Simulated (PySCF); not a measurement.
# C4H6GeO: runs on many settings

Aim: see how C4H6GeO (`[GeH3][c]1ccco1`) answers to the choice of functional, basis, grid and SCF options.

Computed with PySCF 2.14.0, with density-fitted response routines of our own, on a single molecule, in the gas phase or a continuum. Atoms are numbered from 0 throughout.

### 1 The starting structure

12 atoms, charge 0, multiplicity 1; geometry from: GFN2-xTB.

Bonds of the start (Å): Ge0–C1 1.93, C1–C2 1.37, C2–C3 1.41, C3–C4 1.36, C4–O5 1.34, O5–C1 1.35, Ge0–H6 1.49, Ge0–H7 1.49, Ge0–H8 1.49, C2–H9 1.07, C3–H10 1.07, C4–H11 1.07.

### 2 Shielding tensors: PBE0/pcSseg-1

The job: settings as JSON, then the geometry in Å.

```
{"job": {"kind": "nmr", "xc": "PBE0", "basis": "pcSseg-1"}, "charge": 0, "multiplicity": 1}
Ge     2.161623     0.051336    -0.229707
C      0.246977     0.011730    -0.004801
C     -0.611358    -0.073235     1.054929
C     -1.917876    -0.068136     0.515867
C     -1.761916     0.019621    -0.832937
O     -0.463830     0.067667    -1.156318
H      2.477768     0.853847    -1.442802
H      2.713470    -1.325273    -0.409661
H      2.808801     0.656082     0.969025
H     -0.337995    -0.130022     2.090177
H     -2.841613    -0.122433     1.055636
H     -2.472852     0.058131    -1.635436
```

With the program's defaults for keys left out, this is: GIAO PBE0/pcSseg-1 NMR shielding, non-relativistic, gas phase.

Run with:

```sh
OMP_NUM_THREADS=1 python probes_run.py task.json out
```

This one command runs all jobs of the session in turn.

What it wrote:

```text
coarse grid: 48152 points
cycle   1  E = -2307.3755515552  dE =  4.269e-01  |g| = 9.212e-01  |ddm| = 3.417e+00
cycle   2  E = -2307.3462282916  dE =  2.932e-02  |g| = 9.600e-01  |ddm| = 9.400e-01
cycle   3  E = -2307.4447491440  dE = -9.852e-02  |g| = 1.239e-01  |ddm| = 5.652e-01
cycle   4  E = -2307.4467650607  dE = -2.016e-03  |g| = 6.114e-02  |ddm| = 8.496e-02
cycle   5  E = -2307.4473157284  dE = -5.507e-04  |g| = 1.164e-02  |ddm| = 3.950e-02
cycle   6  E = -2307.4473418621  dE = -2.613e-05  |g| = 5.419e-03  |ddm| = 1.456e-02
cycle   7  E = -2307.4473490043  dE = -7.142e-06  |g| = 4.924e-04  |ddm| = 4.654e-03
final grid: 101312 points
cycle   8  E = -2307.4473640083  dE =  3.284e-08  |g| = 6.455e-04  |ddm| = 1.473e-03
cycle   9  E = -2307.4473638084  dE =  1.999e-07  |g| = 1.107e-03  |ddm| = 1.429e-03
cycle  10  E = -2307.4473641057  dE = -2.974e-07  |g| = 1.201e-04  |ddm| = 9.591e-04
cycle  11  E = -2307.4473641086  dE = -2.812e-09  |g| = 2.219e-05  |ddm| = 9.418e-05
cycle  12  E = -2307.4473641086  dE = -8.231e-11  |g| = 7.018e-06  |ddm| = 1.929e-05
converged SCF energy = -2307.4473641086

GIAO shielding tensors (ppm)
atom      isotropic    diamagn.    paramagn.     s11        s22        s33       span
  0 Ge    1593.079    2753.532   -1160.453   1539.551   1564.690   1674.996    135.445
  1 C       34.294     259.279    -224.985    -36.823     34.884    104.821    141.644
  2 C       58.925     253.967    -195.042    -41.772     63.247    155.301    197.073
  3 C       69.908     256.460    -186.552    -18.528     65.257    162.995    181.523
  4 C       34.253     251.535    -217.282    -43.940     38.424    108.274    152.214
  5 O       11.328     398.352    -387.025   -127.791    -88.564    250.338    378.128
  6 H       27.612      28.050      -0.438     20.507     23.177     39.152     18.645
  7 H       27.556      27.993      -0.438     21.178     22.158     39.331     18.153
  8 H       27.677      28.299      -0.622     20.629     23.096     39.307     18.679
  9 H       24.659      32.672      -8.012     22.203     23.910     27.865      5.663
 10 H       24.992      31.372      -6.380     23.094     25.652     26.228      3.134
 11 H       23.885      30.018      -6.133     21.075     24.649     25.931      4.856
```

Wall time 24 s (1 thread of Arm Neoverse V2, shared host); peak memory 0.69 GiB.

The references, computed at this level on geometries of the same kind, shield at (ppm): 1H TMS 31.72, 13C TMS 186.9, 17O H2O 336.1, 73Ge GeMe4 1331. Their shielding less the atom's gives the shift. The references are single molecules in the gas phase, so shifts against H2O, NH3, PH3, H3PO4 or CFCl3 are not on the usual liquid scales and can be off by tens of ppm. Atoms listed in one row are averaged.

| atoms | environment | σ (ppm) | δ (ppm) |
| --- | --- | --- | --- |
| C4 | aromatic CH next to the ring oxygen | 34.3 | 152.7 |
| C1 | substituted aromatic carbon next to the ring oxygen | 34.3 | 152.6 |
| C2 | aromatic CH | 58.9 | 128.0 |
| C3 | aromatic CH | 69.9 | 117.0 |
| H11 | hydrogen on an aromatic CH next to the ring oxygen | 23.88 | 7.83 |
| H9 | hydrogen on an aromatic CH | 24.66 | 7.06 |
| H10 | hydrogen on an aromatic CH | 24.99 | 6.73 |
| H6, H7, H8 | hydrogen on a germanium bonded to C | 27.61 | 4.10 |
| Ge0 | germanium bonded to C, 3 H | 1593 | -262 |
| O5 | aromatic ring oxygen | 11.3 | 324.8 |

Charges from the same density, by scheme (e):

| atoms | Mulliken | IAO | Hirshfeld | ESP fit |
| --- | --- | --- | --- | --- |
| Ge0 | 0.39 | 0.51 | 0.30 | 0.21 |
| C1 | -0.12 | -0.10 | -0.04 | 0.05 |
| C2 | -0.13 | -0.21 | -0.09 | -0.21 |
| C3 | -0.17 | -0.23 | -0.09 | -0.27 |
| C4 | 0.16 | 0.01 | 0.01 | -0.03 |
| O5 | -0.37 | -0.22 | -0.06 | -0.13 |

Mayer bond orders: Ge0–C1 0.82, C1–C2 1.56, C2–C3 1.27, C3–C4 1.59, C4–O5 1.10, O5–C1 1.01.

Ring of atoms C1, C2, C3, C4, O5: NICS(0) -11.9, NICS(1) -10.8, NICS(1)zz -27.9 ppm (means of both faces).

Orbitals, density, ELF and potential are computed afterwards from the orbital file.

Frontier orbitals at PBE0/pcSseg-1, with the share of their density that lies nearest to each atom:

| orbital | energy (eV) | lies on |
| --- | --- | --- |
| HOMO | -6.69 | C1, C4 about 30 % each; C2, C3 about 12 % each |
| LUMO | -0.06 | C1 25 %; C4 19 %; O5 15 % |

ELF in a plane through or near 9 of the atoms.

Values, 10 rows by 14 columns:
```
0.00 0.00 0.00 0.00 0.00 0.00 0.00 0.00 0.00 0.00 0.00 0.00 0.00 0.00
0.00 0.00 0.00 0.00 0.00 0.00 0.00 0.00 0.00 0.00 0.00 0.00 0.00 0.00
0.00 0.00 0.00 0.16 0.22 0.01 0.01 0.20 0.02 0.40 0.93 0.11 0.00 0.00
0.00 0.00 0.17 0.91 0.93 0.06 0.29 0.92 0.51 0.92 1.00 0.77 0.00 0.00
0.00 0.00 0.10 0.40 0.24 0.30 0.40 0.79 0.70 0.25 0.26 0.01 0.00 0.00
0.00 0.01 0.13 0.25 0.66 0.32 0.55 0.77 0.47 0.60 0.84 0.87 0.04 0.00
0.00 0.01 0.49 0.96 0.82 0.15 0.13 0.34 0.21 0.60 1.00 0.99 0.11 0.00
0.00 0.00 0.09 0.74 0.56 0.01 0.26 1.00 0.98 0.03 0.12 0.16 0.00 0.00
0.00 0.00 0.00 0.00 0.00 0.00 0.02 0.78 0.53 0.00 0.00 0.00 0.00 0.00
0.00 0.00 0.00 0.00 0.00 0.00 0.00 0.00 0.00 0.00 0.00 0.00 0.00 0.00
```
The map spans 11.0 Å across and 9.3 Å up, centred on the molecule. Atoms in the plane (x, y in Å): Ge0 (-2.2, 0.1), C1 (-0.2, 0.0), C2 (0.7, -1.0), C3 (1.9, -0.4), C4 (1.7, 0.9), O5 (0.4, 1.2), H9 (0.5, -2.1), H10 (2.9, -0.9), H11 (2.4, 1.8).

log10 of the density (e/Å³) in the same plane.

Values, 10 rows by 14 columns:
```
-4.0 -4.0 -4.0 -4.0 -4.0 -4.0 -4.0 -4.0 -4.0 -4.0 -4.0 -4.0 -4.0 -4.0
-4.0 -4.0 -4.0 -3.7 -3.6 -3.9 -4.0 -4.0 -3.8 -3.3 -3.4 -3.9 -4.0 -4.0
-4.0 -3.9 -3.0 -2.4 -2.3 -2.7 -2.4 -1.8 -2.0 -1.7 -1.6 -2.5 -3.9 -4.0
-4.0 -3.0 -2.1 -1.0 -0.8 -1.5 -1.0  0.3 -0.1  0.0 -0.1 -1.6 -3.4 -4.0
-4.0 -2.7 -1.7 -0.5  0.3 -0.4 -0.3  0.6  0.2  0.8 -0.6 -1.9 -3.2 -4.0
-3.9 -2.6 -1.5 -0.3  1.1 -0.1  0.2  0.3 -0.1  1.2 -0.1 -1.0 -2.5 -3.9
-4.0 -2.7 -1.7 -0.6 -0.5 -1.1 -0.9  0.2  0.5 -0.1  0.0 -0.8 -2.4 -3.8
-4.0 -3.3 -2.5 -1.8 -1.8 -2.3 -1.5  0.0 -0.3 -1.6 -1.9 -2.3 -3.4 -4.0
-4.0 -4.0 -3.8 -3.3 -3.3 -3.4 -2.7 -1.8 -1.9 -2.9 -3.7 -4.0 -4.0 -4.0
-4.0 -4.0 -4.0 -4.0 -4.0 -4.0 -4.0 -3.8 -3.9 -4.0 -4.0 -4.0 -4.0 -4.0
```
The map spans 11.0 Å across and 9.3 Å up, centred on the molecule. Atoms in the plane (x, y in Å): Ge0 (-2.2, 0.1), C1 (-0.2, 0.0), C2 (0.7, -1.0), C3 (1.9, -0.4), C4 (1.7, 0.9), O5 (0.4, 1.2), H9 (0.5, -2.1), H10 (2.9, -0.9), H11 (2.4, 1.8).

On the surface of density 0.002 e/bohr³ the electrostatic potential runs from -0.79 V near O5 to 1.10 V near H11.

### 3 Excited states and response: PBE0/def2-SVPD

The job, as its differences from that of step 2:

```diff
@@ -1,2 +1,2 @@
-{"job": {"kind": "nmr", "xc": "PBE0", "basis": "pcSseg-1"}, "charge": 0, "multiplicity": 1}
+{"job": {"kind": "uv", "xc": "PBE0", "basis": "def2-SVPD", "nstates": 6, "ntriplets": 2}, "charge": 0, "multiplicity": 1}
 Ge     2.161623     0.051336    -0.229707
```

With the program's defaults for keys left out, this is: TDDFT PBE0/def2-SVPD, vertical, gas phase, core orbitals frozen in the response.

What it wrote:

```text
coarse grid: 48152 points
cycle   1  E = -2307.2297041498  dE =  4.496e-01  |g| = 5.248e-01  |ddm| = 6.173e+00
cycle   2  E = -2307.2086630294  dE =  2.104e-02  |g| = 6.357e-01  |ddm| = 1.396e+00
cycle   3  E = -2307.2751808570  dE = -6.652e-02  |g| = 7.482e-02  |ddm| = 7.906e-01
cycle   4  E = -2307.2759541220  dE = -7.733e-04  |g| = 3.701e-02  |ddm| = 1.207e-01
cycle   5  E = -2307.2761716328  dE = -2.175e-04  |g| = 1.089e-02  |ddm| = 5.991e-02
cycle   6  E = -2307.2761972763  dE = -2.564e-05  |g| = 4.566e-03  |ddm| = 2.987e-02
cycle   7  E = -2307.2762022538  dE = -4.978e-06  |g| = 3.010e-04  |ddm| = 8.157e-03
final grid: 101312 points
cycle   8  E = -2307.2762100346  dE = -1.302e-08  |g| = 3.923e-04  |ddm| = 1.009e-02
cycle   9  E = -2307.2762099699  dE =  6.470e-08  |g| = 6.348e-04  |ddm| = 1.792e-03
cycle  10  E = -2307.2762100726  dE = -1.027e-07  |g| = 7.925e-05  |ddm| = 1.127e-03
cycle  11  E = -2307.2762100740  dE = -1.466e-09  |g| = 1.233e-05  |ddm| = 1.280e-04
cycle  12  E = -2307.2762100741  dE = -3.456e-11  |g| = 5.191e-06  |ddm| = 2.759e-05
converged SCF energy = -2307.2762100741

Static polarisability (au): isotropic 77.626, principal 56.596 74.891 101.392

Singlet excitations
state   eV       nm        f      main configurations
  1   5.9444    208.6   0.31757   H->L 0.97
  2   6.1834    200.5   0.00230   H->L+1 0.85, H->L+2 0.13
  3   6.5671    188.8   0.00202   H->L+2 0.82, H->L+1 0.13
  4   6.6784    185.6   0.00117   H->L+3 0.55, H-1->L 0.36
  5   6.8962    179.8   0.00931   H->L+4 0.61, H->L+3 0.20, H-1->L 0.09
  6   7.0714    175.3   0.00825   H->L+5 0.65, H->L+4 0.20

Triplet excitations (Tamm-Dancoff, eV): 3.8977 5.3449
```

It took 27 s on 1 thread of Arm Neoverse V2, shared host; peak memory 0.77 GiB.

The orbitals next to the gap, with their largest atomic shares:

| orbital | eV | atoms |
| --- | --- | --- |
| HOMO−3 | -9.76 | Ge0 40 %, H8 33 %, H6 10 % |
| HOMO−2 | -9.59 | Ge0 27 %, C1 26 %, H6 14 % |
| HOMO−1 | -8.25 | C3 28 %, C2 28 %, O5 24 % |
| HOMO | -6.70 | C1 27 %, C4 26 %, C3 14 % |
| LUMO | -0.15 | C1 20 %, C4 17 %, O5 17 % |
| LUMO+1 | 0.52 | Ge0 51 %, H8 9 %, H7 8 % |
| LUMO+2 | 0.89 | Ge0 36 %, H7 10 %, H6 10 % |

With each of the 6 states as a Gaussian band of 0.4 eV half-width at 1/e, the curve within the window shown has maxima at 208 nm (ε 13,000) L/(mol cm). Beyond the last state computed it falls off for lack of states. The curve at chosen wavelengths:

| nm | ε (L/mol/cm) |
| --- | --- |
| 168 | 286 |
| 171 | 468 |
| 173 | 586 |
| 176 | 715 |
| 178 | 760 |
| 181 | 791 |
| 183 | 833 |
| 186 | 1057 |
| 188 | 1411 |
| 191 | 2413 |
| 193 | 3455 |
| 196 | 5556 |
| 198 | 7203 |
| 201 | 9702 |
| 203 | 11141 |
| 206 | 12582 |
| 208 | 12928 |
| 211 | 12484 |
| 213 | 11633 |
| 216 | 9799 |
| 218 | 8388 |
| 221 | 6275 |
| 223 | 4991 |
| 226 | 3369 |
| 228 | 2514 |
| 231 | 1553 |

Leading natural transition orbitals of singlet state 1: the hole lies on C1, C4 about 30 % each; C3 13 %; C2 10 %; the particle on C1 22 %; C2, C4 about 13 % each; O5 14 %.

Ground-state properties from the same run:

| property | computed |
| --- | --- |
| dipole moment (D) | 0.82 |
| polarisability (Å³) | 11.50 |
| HOMO–LUMO gap (eV) | 6.55 |
| −ε(HOMO) (eV) | 6.70 |

(Continued in part 2 of 2.)
